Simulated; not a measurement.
# TiC3: one candidate structure, part 3 of 4

Where does TiC3 go from the start given, Ni3Sn (D0_19) type (P6_3/mmc, No. 194)?

DFT PBE, scalar-relativistic, plane waves, PAW.

### 4 Relaxing cell and atoms (candidate A)

input.yaml reads:

```yaml
crystal:
  lattice:
    - [4.2388537077, 0.0, 0.0]
    - [-2.1194268538, 3.6709549938, 0.0]
    - [0.0, 0.0, 5.1604699805]
  atoms:
    - { symbol: Ti, position: [0.3333333333, 0.6666666667, 0.25] }
    - { symbol: Ti, position: [0.6666666667, 0.3333333333, 0.75] }
    - { symbol: C, position: [0.8867545492, 0.7735090984, 0.25] }
    - { symbol: C, position: [0.1132454508, 0.8867545492, 0.75] }
    - { symbol: C, position: [0.2264909016, 0.1132454508, 0.25] }
    - { symbol: C, position: [0.1132454508, 0.2264909016, 0.75] }
    - { symbol: C, position: [0.8867545492, 0.1132454508, 0.25] }
    - { symbol: C, position: [0.7735090984, 0.8867545492, 0.75] }
basis:
  ecutwfc: 420
kpoints:
  mp_grid: { grid: [12, 12, 8] }
hamiltonian:
  xc: pbe
scf:
  occupations: { method: gaussian, width: 0.1 }
output:
  forces: true
  stress: true
  eigenvalues: true
relax:
  adjacent_minimum: "off"
  f_tol: 0.01
  max_steps: 80
  cell: { stress_tol: 0.05 }
```

Started as:

```console
dft run input.yaml --threads 1 --pin off --max-ram 2560MiB --backend cpu --events-out ev --progress --plain --runs-dir out
```

Log:

```text
Warning: RAYON_NUM_THREADS=1 ignored (pool sized by the plan → 1); use --threads N
Engine: dft, x86_64-unknown-linux-gnu
Pseudopotentials: kind: paw
Pseudopotential: Ti, paw, valence charge 12, recommended cutoff 420 eV (normal), Ti.paw
Pseudopotential: C, paw, valence charge 4, recommended cutoff 420 eV (normal), C.paw
Functional definition: PBE
  parameter kappa = 0.804
  parameter beta = 0.06672455060314922
  exchange = pbe_x(kappa = kappa, mu = beta*pi^2/3)
  correlation = pbe_c(beta = beta)
Crystal: 8 atoms, lattice volume = 80.300 Å³
Basis set: ecut = 420 eV, 1559 PW (Γ), exchange–correlation on 60×60×72 points (8 copies of the dense FFT grid, shifted against one another)
Bands: 32, of which v1, the nominal top of the filled ones, is band 24 counted from 1 (23 counted from 0)
Symmetry: 24 space group operations
Space group: P63/mmc (ITA 194), of the structure as read, at distance tolerance 4.3e-5 Å
k-points: 95 of 1152
Non-local potential: Ti, projectors of the file, l = 0: 3, l = 1: 2, l = 2: 3, l = 3: 1
Non-local potential: C, projectors of the file, l = 0: 2, l = 1: 2, l = 2: 1
PAW form: soft (Blöchl's): semilocal exchange-correlation on the pseudo side does not see the compensation charge
PAW one-centre angular grid: Ti, 590 points (default); XC on 64 Gauss nodes
PAW one-centre angular grid: C, 110 points (default); XC on 64 Gauss nodes
Initial density: superposition of atomic densities (neutral atoms: chi_scale 0, normalization atom), corrected by the library's trained network
Initial wavefunctions: pseudopotential atomic-orbital guess
Functional: x = pbe(κ = 0.804, μ = 0.2195149727645171), c = pbe(β = 0.06672455060314922)
SCF iter   1: F=—  HF=-6497.515117 eV  |F-HF|=—  |Δ(HF+E_count)|=         —  Δρ=1.39e-2  dr2=1.68e-1  ethr=1.77e-3  ⟨swp⟩=5.3  Hψ=12548  notcnv=0
preconditioner: auto → Kerker (q_TF=auto, 2.504 Å⁻¹)  [metal: Δε(μ)=0.041 eV  Ē_g=8.459 eV  σ=0.100 eV  W_gap=0.22  n_scr=22 (ndim 8)  ℏωp=23.4 eV  f_vac=0.000  D(μ)=1.01/eV (n_scr^D=2)]
SCF iter   2: F=—  HF=-6497.511197 eV  |F-HF|=—  |Δ(HF+E_count)|=   3.92e-3  Δρ=7.72e-3  dr2=5.34e-2  ethr=3.50e-4  ⟨swp⟩=1.0  Hψ=3800  notcnv=0  defer=1
SCF iter   3: F=—  HF=-6497.509029 eV  |F-HF|=—  |Δ(HF+E_count)|=   2.17e-3  Δρ=1.16e-3  dr2=1.71e-3  ethr=1.11e-4  ⟨swp⟩=2.3  Hψ=4293  notcnv=0  defer=2
SCF iter   4: F=—  HF=-6497.508946 eV  |F-HF|=—  |Δ(HF+E_count)|=   8.33e-5  Δρ=3.30e-4  dr2=9.14e-5  ethr=3.56e-6  ⟨swp⟩=2.0  Hψ=4101  notcnv=0  defer=2
SCF iter   5: F=—  HF=-6497.508968 eV  |F-HF|=—  |Δ(HF+E_count)|=   2.21e-5  Δρ=8.70e-5  dr2=5.56e-6  ethr=1.90e-7  ⟨swp⟩=2.5  Hψ=5013  notcnv=0  defer=22
SCF iter   6: F=—  HF=-6497.508970 eV  |F-HF|=—  |Δ(HF+E_count)|=   1.50e-6  Δρ=2.28e-5  dr2=5.23e-7  ethr=1.16e-8  ⟨swp⟩=2.8  Hψ=4431  notcnv=0  defer=22
SCF iter   7: F=-6497.508970 eV  HF=-6497.508970 eV  |F-HF|=7.62e-9  |Δ(HF+E_count)|=   1.08e-7  Δρ=4.93e-6  dr2=1.56e-8  ethr=2.08e-10  ⟨swp⟩=8.3  Hψ=11846  notcnv=0
SCF 1 converged in 7 iterations: F = -6497.508970 eV  dr2 = 1.56e-8
relax step   1: F+E_penalty+E_count = -6497.50896963 eV  Δ(F+E_penalty+E_count) = +0.000e0 eV  max|allowed force component| = 4.455e-2 eV/Å  Δτ_max = 0.0000 Å  P = -0.049 GPa  Ω = 80.300 Å³  (7 SCF iters, dr2 threshold 1.00e-7 eV, accepted)
Crystal: 8 atoms, lattice volume = 81.212 Å³
Basis set: ecut = 420 eV, 1595 PW (Γ), exchange–correlation on 60×60×72 points (8 copies of the dense FFT grid, shifted against one another)
Initial density: handed on by an earlier stage of this run
Initial wavefunctions: those handed on with the density
iter 1 solved again at ethr=4.43e-6 eV; its pass at ethr=3.10e-3 eV (dr2=2.13e-3 eV) is discarded
SCF iter   1: F=—  HF=-6497.507396 eV  |F-HF|=—  |Δ(HF+E_count)|=         —  Δρ=1.68e-3  dr2=2.23e-3  ethr=4.43e-6  ⟨swp⟩=2.0  Hψ=17200  notcnv=0
preconditioner: auto → Kerker (q_TF=auto, 2.499 Å⁻¹)  [metal: Δε(μ)=0.071 eV  Ē_g=8.522 eV  σ=0.100 eV  W_gap=0.38  n_scr=22 (ndim 8)  ℏωp=23.3 eV  f_vac=0.000  D(μ)=1.00/eV (n_scr^D=2)]
SCF iter   2: F=—  HF=-6497.507206 eV  |F-HF|=—  |Δ(HF+E_count)|=   1.91e-4  Δρ=8.41e-4  dr2=5.22e-4  ethr=4.43e-6  ⟨swp⟩=1.0  Hψ=3046  notcnv=0
SCF iter   3: F=—  HF=-6497.507249 eV  |F-HF|=—  |Δ(HF+E_count)|=   4.32e-5  Δρ=1.21e-4  dr2=7.50e-6  ethr=1.09e-6  ⟨swp⟩=2.1  Hψ=4141  notcnv=0
iter 4 did not close the SCF: its close was put off for the readings that it lacked (scf_convergence_deferred on its scf_iter line)
SCF iter   4: F=-6497.507254 eV  HF=-6497.507254 eV  |F-HF|=2.03e-7  |Δ(HF+E_count)|=   4.68e-6  Δρ=2.79e-5  dr2=5.83e-7  ethr=1.56e-8  ⟨swp⟩=2.0  Hψ=4274  notcnv=0
iter 5 did not close the SCF: its close was put off for the readings that it lacked (scf_convergence_deferred on its scf_iter line)
SCF iter   5: F=-6497.507254 eV  HF=-6497.507254 eV  |F-HF|=3.29e-9  |Δ(HF+E_count)|=   2.73e-7  Δρ=4.80e-6  dr2=2.28e-8  ethr=1.21e-9  ⟨swp⟩=2.0  Hψ=4396  notcnv=0
SCF iter   6: F=-6497.507254 eV  HF=-6497.507254 eV  |F-HF|=1.30e-9  |Δ(HF+E_count)|=   1.36e-9  Δρ=1.30e-6  dr2=2.17e-9  ethr=4.74e-11  ⟨swp⟩=1.8  Hψ=9086  notcnv=0
SCF 2 converged in 6 iterations: F = -6497.507254 eV  dr2 = 2.17e-9
relax step   2: F+E_penalty+E_count = -6497.50725389 eV  Δ(F+E_penalty+E_count) = +1.716e-3 eV  max|allowed force component| = 1.249e-2 eV/Å  Δτ_max = 0.0002 Å  P = -0.287 GPa  Ω = 81.212 Å³  energy of the carried Pulay correction = -2.009e-3 eV  (6 SCF iters, dr2 threshold 8.00e-7 eV, accepted)
Crystal: 8 atoms, lattice volume = 80.763 Å³
iter 1 solved again at ethr=9.37e-7 eV; its pass at ethr=3.10e-3 eV (dr2=4.50e-4 eV) is discarded
SCF iter   1: F=—  HF=-6497.509912 eV  |F-HF|=—  |Δ(HF+E_count)|=         —  Δρ=8.06e-4  dr2=5.36e-4  ethr=9.37e-7  ⟨swp⟩=2.6  Hψ=15775  notcnv=0
preconditioner: auto → Kerker (q_TF=auto, 2.502 Å⁻¹)  [metal: Δε(μ)=0.065 eV  Ē_g=8.547 eV  σ=0.100 eV  W_gap=0.35  n_scr=22 (ndim 8)  ℏωp=23.4 eV  f_vac=0.000  D(μ)=0.97/eV (n_scr^D=2)]
SCF iter   2: F=—  HF=-6497.509909 eV  |F-HF|=—  |Δ(HF+E_count)|=   2.84e-6  Δρ=3.90e-4  dr2=1.13e-4  ethr=9.37e-7  ⟨swp⟩=1.5  Hψ=3142  notcnv=0
SCF iter   3: F=—  HF=-6497.509900 eV  |F-HF|=—  |Δ(HF+E_count)|=   9.18e-6  Δρ=6.86e-5  dr2=2.91e-6  ethr=2.35e-7  ⟨swp⟩=2.3  Hψ=4062  notcnv=0
iter 4 did not close the SCF: its close was put off for the readings that it lacked (scf_convergence_deferred on its scf_iter line)
SCF iter   4: F=-6497.509900 eV  HF=-6497.509901 eV  |F-HF|=3.75e-8  |Δ(HF+E_count)|=   7.05e-7  Δρ=1.51e-5  dr2=2.10e-7  ethr=6.07e-9  ⟨swp⟩=2.0  Hψ=4345  notcnv=0
iter 5 did not close the SCF: its close was put off for the readings that it lacked (scf_convergence_deferred on its scf_iter line)
SCF iter   5: F=-6497.509901 eV  HF=-6497.509901 eV  |F-HF|=1.53e-9  |Δ(HF+E_count)|=   5.16e-8  Δρ=2.28e-6  dr2=5.66e-9  ethr=4.38e-10  ⟨swp⟩=2.1  Hψ=4308  notcnv=0
SCF iter   6: F=-6497.509901 eV  HF=-6497.509901 eV  |F-HF|=1.82e-11  |Δ(HF+E_count)|=  2.36e-10  Δρ=4.64e-7  dr2=1.65e-10  ethr=1.18e-11  ⟨swp⟩=1.0  Hψ=7907  notcnv=0
SCF 3 converged in 6 iterations: F = -6497.509901 eV  dr2 = 1.65e-10
relax step   3: F+E_penalty+E_count = -6497.50990056 eV  Δ(F+E_penalty+E_count) = -2.647e-3 eV  max|allowed force component| = 2.419e-2 eV/Å  Δτ_max = 0.0001 Å  P = -0.133 GPa  Ω = 80.763 Å³  energy of the carried Pulay correction = -1.023e-3 eV  (6 SCF iters, dr2 threshold 8.00e-7 eV, accepted)
[... 12 lines left out ...]
relax step   4: F+E_penalty+E_count = -6497.50993053 eV  Δ(F+E_penalty+E_count) = -2.997e-5 eV  max|allowed force component| = 4.801e-2 eV/Å  Δτ_max = 0.0008 Å  P = +0.121 GPa  Ω = 80.725 Å³  energy of the carried Pulay correction = -9.389e-4 eV  (6 SCF iters, dr2 threshold 7.83e-8 eV, rejected (line search))
[... 10 lines left out ...]
relax step   5: F+E_penalty+E_count = -6497.50997044 eV  Δ(F+E_penalty+E_count) = -6.988e-5 eV  max|allowed force component| = 7.723e-4 eV/Å  Δτ_max = 0.0002 Å  P = -0.039 GPa  Ω = 80.744 Å³  energy of the carried Pulay correction = -9.805e-4 eV  (6 SCF iters, accepted)
[... 16 lines left out ...]
relax step   6: F+E_penalty+E_count = -6497.51121089 eV  Δ(F+E_penalty+E_count) = -1.240e-3 eV  max|allowed force component| = 9.576e-4 eV/Å  Δτ_max = 0.0000 Å  P = -0.019 GPa  Ω = 80.744 Å³  stress off target by 5.56e-2 GPa  SCF on the basis re-selected at this cell (its energy is not comparable with the rows above)  (8 SCF iters)
[... 14 lines left out ...]
relax step   7: F+E_penalty+E_count = -6497.51118396 eV  Δ(F+E_penalty+E_count) = +2.693e-5 eV  max|allowed force component| = 1.393e-4 eV/Å  Δτ_max = 0.0000 Å  P = -0.000 GPa  Ω = 80.756 Å³  energy of the carried Pulay correction = -3.289e-5 eV  (6 SCF iters, dr2 threshold 7.73e-9 eV, accepted)
iter 1 solved again at ethr=1.07e-7 eV; its pass at ethr=3.10e-3 eV (dr2=5.15e-5 eV) is discarded
SCF iter   1: F=—  HF=-6497.511160 eV  |F-HF|=—  |Δ(HF+E_count)|=         —  Δρ=2.51e-6  dr2=1.21e-9  ethr=1.07e-7  ⟨swp⟩=3.1  Hψ=20039  notcnv=0
eigensolver tolerance schedule: the retry pair's looser diagonalisation over-reported the residual by 42647.63 of it (diagonalisation noise at an unbounded share of the residual, at the tolerance the schedule requests for it); recorded, not acted on — ethr = c·dr2/N_el stays at c = 1.0e-1
SCF iter   2: F=—  HF=-6497.511208 eV  |F-HF|=—  |Δ(HF+E_count)|=   4.74e-5  Δρ=1.03e-6  dr2=1.93e-10  ethr=2.52e-12  ⟨swp⟩=3.7  Hψ=7274  notcnv=0
iter 3 did not close the SCF: its close was put off for the readings that it lacked (scf_convergence_deferred on its scf_iter line)
SCF iter   3: F=-6497.511208 eV  HF=-6497.511208 eV  |F-HF|=3.09e-10  |Δ(HF+E_count)|=  4.17e-10  Δρ=6.73e-7  dr2=7.42e-11  ethr=1.00e-12  ⟨swp⟩=1.1  Hψ=3045  notcnv=0
iter 4 did not close the SCF: its close was put off for the readings that it lacked (scf_convergence_deferred on its scf_iter line)
SCF iter   4: F=-6497.511208 eV  HF=-6497.511208 eV  |F-HF|=1.82e-12  |Δ(HF+E_count)|=  3.39e-10  Δρ=3.95e-8  dr2=3.49e-13  ethr=1.00e-12  ⟨swp⟩=2.2  Hψ=3870  notcnv=0
iter 5 did not close the SCF: its close was put off for the readings that it lacked (scf_convergence_deferred on its scf_iter line)
SCF iter   5: F=-6497.511208 eV  HF=-6497.511208 eV  |F-HF|=9.09e-13  |Δ(HF+E_count)|=  1.82e-12  Δρ=1.12e-8  dr2=4.35e-14  ethr=1.00e-12  ⟨swp⟩=1.0  Hψ=3040  notcnv=0
iter 6 did not close the SCF: its close was put off for the readings that it lacked (scf_convergence_deferred on its scf_iter line)
SCF iter   6: F=-6497.511208 eV  HF=-6497.511208 eV  |F-HF|=9.09e-13  |Δ(HF+E_count)|=    0.00e0  Δρ=1.76e-9  dr2=2.00e-15  ethr=1.00e-12  ⟨swp⟩=1.0  Hψ=3040  notcnv=0
SCF iter   7: F=-6497.511208 eV  HF=-6497.511208 eV  |F-HF|=0.00e0  |Δ(HF+E_count)|=  9.09e-13  Δρ=4.40e-10  dr2=1.81e-16  ethr=1.00e-12  ⟨swp⟩=1.8  Hψ=6872  notcnv=0
SCF 8 converged in 7 iterations: F = -6497.511208 eV  dr2 = 1.81e-16
relax step   8: F+E_penalty+E_count = -6497.51120776 eV  Δ(F+E_penalty+E_count) = -2.380e-5 eV  max|allowed force component| = 1.187e-4 eV/Å  Δτ_max = 0.0000 Å  P = -0.000 GPa  Ω = 80.756 Å³  stress off target by 2.62e-3 GPa  SCF on the basis re-selected at this cell (its energy is not comparable with the rows above)  (7 SCF iters)
basis re-selected at this cell: Δ(F+E_penalty+E_count) = -2.380e-5 eV, ΔP = +0.000 GPa vs the last step (what re-selecting the basis moved, of the pressure what is left beyond the Pulay correction that the steps carried, after the strain that the cell walked since its last selection, with what the two solves' SCF thresholds leave and, on support functions, any second-order correction that the steps lacked; it is no measure of the basis error at this ecutwfc). This SCF's stress stands 2.62e-3 GPa from its target on what of the cell is left free (relax.cell.stress_tol is 5.00e-2 GPa) and its largest allowed force component is 1.19e-4 eV/Å (relax.f_tol is 1.00e-2 eV/Å): within both
SCF converged after 7 iterations
Free energy (F): -6497.511208 eV
Harris-Foulkes:  -6497.511208 eV  (|F-HF|=0.00e0)
Internal energy: -6497.506327 eV  (E = F + TS)
E sigma→0 (E₀):  -6497.508767 eV
Entropy (-TS):   -0.004881 eV (-0.610 meV/atom)
Fermi energy:    10.616294 eV
--- Per-component energies (eV) ---
  E_band       = -343.877111
  E_kinetic    = 1072.734403
  E_local      = -2452.707061  (includes V_loc(G=0)·N_el)
  E_nonlocal   = 177.591336
  E_hartree    = 916.568940
  E_xc         = -481.988942
  E_vxc        = -599.435913  (∫ρ·V_xc dr)
  E_paw        = -2685.966483  (= ΣΔE_a)
  E_vpaw       = -375.198118  (= ΣTr[D̂ρ^β])
  E_aug_tail   = 0.000362  (compensation charges beyond the density's cutoff)
  E_ewald      = -3043.738881
  E_smearing   = -0.004881  (= −TS)
  E_closure    = -0.000000  (closes the sum)
  Σ components = -6497.511208   (vs F -6497.511208, Δ=0.00e0)
--- Forces (eV/Å), atoms counted from 1 ---
  atom   1  Ti    -0.00000000    -0.00000000     0.00000000
  atom   2  Ti     0.00000000     0.00000000     0.00000000
  atom   3  C     -0.00000000    -0.00011874     0.00000000
  atom   4  C      0.00010283    -0.00005937     0.00000000
  atom   5  C      0.00010283     0.00005937     0.00000000
  atom   6  C      0.00000000     0.00011874     0.00000000
  atom   7  C     -0.00010283     0.00005937     0.00000000
  atom   8  C     -0.00010283    -0.00005937     0.00000000
  max |Σ_I F_I| component: 1.57e-16 eV/Å
--- Stress (GPa, compression-positive) ---
       -0.001556       0.000000       0.000000
        0.000000      -0.001556       0.000000
        0.000000       0.000000       0.002624
  P = ⅓ Tr σ = -0.0002 GPa (-0.002 kbar)
--- Band table (eV; the first three rows and the last of 95) ---
  k-point 0: bands = ["-46.9624", "-46.9539", "-23.3613", "-23.2994", "-23.1962", "-23.1962", "-23.1757", "-23.1757", "-8.7832", "-7.5106", "1.4348", "1.4348", "2.4327", "2.8447", "2.8447", "3.1991", "4.7231", "7.3039", "7.3039", "8.4291", "8.5987", "8.5987", "9.9939", "9.9939", "10.5274", "10.5274", "11.0983", "13.0416", "13.2958", "13.2958", "14.0609", "14.0609"]
  k-point 1: bands = ["-46.9621", "-46.9542", "-23.3590", "-23.3018", "-23.1954", "-23.1954", "-23.1765", "-23.1765", "-8.7429", "-7.5703", "1.4762", "1.4762", "2.5587", "2.7722", "2.7722", "3.2288", "4.7349", "7.3276", "7.3276", "8.1189", "8.4931", "8.4931", "10.1423", "10.1423", "10.6555", "10.6555", "11.1832", "12.8179", "13.2600", "13.2600", "14.0696", "14.0696"]
  k-point 2: bands = ["-46.9612", "-46.9551", "-23.3525", "-23.3087", "-23.1932", "-23.1932", "-23.1787", "-23.1787", "-8.6258", "-7.7339", "1.5975", "1.5975", "2.5777", "2.5777", "2.8843", "3.3057", "4.8010", "7.3662", "7.4028", "7.4028", "8.2501", "8.2501", "10.5353", "10.5353", "10.9479", "10.9479", "11.3446", "12.3807", "13.1689", "13.1689", "13.9666", "13.9666"]
  k-point 94: bands = ["-46.9578", "-46.9578", "-23.3337", "-23.3337", "-23.2011", "-23.2011", "-23.1903", "-23.1903", "-7.9606", "-7.9606", "1.1361", "1.1361", "1.5849", "1.5849", "4.7116", "4.7116", "5.4797", "5.4797", "8.0068", "8.0068", "8.6907", "8.6907", "9.9898", "9.9898", "10.4527", "10.4527", "12.2027", "12.2027", "12.2885", "12.2885", "12.6530", "12.6530"]
--- Relaxed structure (6 steps of the walk, 5 accepted, 2 SCFs on fresh bases) ---
  F+E_penalty+E_count = -6497.51120776 eV   max|allowed force component| = 1.187e-4 eV/Å   (the final SCF, on the basis selected at the relaxed cell)
  cell:  # Å, volume = 80.7559 Å³
    - [4.23645123297306, -2.8851121856023082e-11, -6.307569983297124e-35]
    - [-2.118225616461544, 3.668874389663003, -4.600885758655338e-34]
    - [0.0, -6.911071958532917e-34, 5.195642616036039]
  atoms:
    - { symbol: Ti, position: [0.33333333333333326, 0.6666666666666667, 0.25] }
    - { symbol: Ti, position: [0.6666666666666667, 0.3333333333333333, 0.7499999999999999] }
    - { symbol: C, position: [0.8867644929782276, 0.7735289859564556, 0.25] }
    - { symbol: C, position: [0.11323550702177221, 0.8867644929782278, 0.7499999999999999] }
    - { symbol: C, position: [0.22647101404354453, 0.11323550702177226, 0.25] }
    - { symbol: C, position: [0.11323550702177222, 0.22647101404354453, 0.7499999999999999] }
    - { symbol: C, position: [0.8867644929782277, 0.11323550702177229, 0.25] }
    - { symbol: C, position: [0.7735289859564554, 0.8867644929782278, 0.7499999999999999] }
```

It took 66 s on 1 thread of Intel Xeon 6975P-C (Granite Rapids), shared host; peak memory 0.52 GiB.

Step by step:

```csv
step,energy from step 1 (eV/cell),largest force component (eV/Å),pressure (GPa),volume (Å³)
1,0.0000,0.0445,-0.05,80.30
2,0.0017,0.0125,-0.29,81.21
3,-0.0009,0.0242,-0.13,80.76
4,-0.0010,0.0480,0.12,80.73
5,-0.0010,0.0008,-0.04,80.74
6,-0.0022,0.0010,-0.02,80.74
7,-0.0022,0.0001,0.00,80.76
8,-0.0022,0.0001,0.00,80.76
```

Step 1 is the start. Steps 6, 8 each repeat the geometry before them on a plane-wave basis chosen anew, so the energy can jump there without any move. Step 4 was tried and not accepted. The walk judges its steps with a correction for the finite basis (Pulay term) that this column leaves out, so accepted steps can climb here and lower ones be refused.

|  | before | after | change |
| --- | --- | --- | --- |
| a (Å) | 4.239 | 4.236 | -0.1 % |
| b (Å) | 4.239 | 4.236 | -0.1 % |
| c (Å) | 5.160 | 5.196 | +0.7 % |
| volume (Å³/atom) | 10.04 | 10.09 | +0.6 % |
| shortest distance (Å) | 1.440 | 1.439 | -0.1 % |
| space group (0.01 Å) | P6_3/mmc | P6_3/mmc | same |

The run keeps the 24 symmetry operations of the start, so it could not have lowered the symmetry.

### 5 Stability test: the unmoved cell on a coarse mesh (candidate A)

input.yaml reads:

```yaml
crystal:
  lattice:
    - [4.236451233, 0.0, 0.0]
    - [-2.1182256165, 3.6688743897, 0.0]
    - [0.0, 0.0, 5.195642616]
  atoms:
    - { symbol: Ti, position: [0.3333333333, 0.6666666667, 0.25] }
    - { symbol: Ti, position: [0.6666666667, 0.3333333333, 0.75] }
    - { symbol: C, position: [0.886764493, 0.773528986, 0.25] }
    - { symbol: C, position: [0.113235507, 0.886764493, 0.75] }
    - { symbol: C, position: [0.226471014, 0.113235507, 0.25] }
    - { symbol: C, position: [0.113235507, 0.226471014, 0.75] }
    - { symbol: C, position: [0.886764493, 0.113235507, 0.25] }
    - { symbol: C, position: [0.773528986, 0.886764493, 0.75] }
basis:
  ecutwfc: 420
kpoints:
  mp_grid: { grid: [6, 6, 6] }
hamiltonian:
  xc: pbe
scf:
  occupations: { method: gaussian, width: 0.1 }
output:
  forces: true
  stress: true
  eigenvalues: true
```

Started as:

```console
dft run input.yaml --threads 1 --pin off --max-ram 2560MiB --backend cpu --events-out ev --progress --plain --runs-dir out
```

Log (excerpt; [...] marks lines left out):

```text
Warning: RAYON_NUM_THREADS=1 ignored (pool sized by the plan → 1); use --threads N
[...]
[... 4 set-up lines as earlier in the session ...]
[...]
Crystal: 8 atoms, lattice volume = 80.756 Å³
[...]
  atom   5  C      0.03214206     0.01855723     0.00000000
  atom   6  C      0.00000000     0.03711445     0.00000000
  atom   7  C     -0.03214206     0.01855723     0.00000000
  atom   8  C     -0.03214206    -0.01855723     0.00000000
[...]
--- Stress (GPa, compression-positive) ---
        0.537599      -0.000000       0.000000
       -0.000000       0.537599       0.000000
        0.000000       0.000000      -0.566437
  P = ⅓ Tr σ = 0.1696 GPa (1.696 kbar)
--- Band table (eV; the first three rows and the last of 28) ---
[...]
```

Wall time 2.3 s (1 thread of Intel Xeon 6975P-C (Granite Rapids), shared host); peak memory 0.39 GiB.

(Continued in part 4 of 4.)
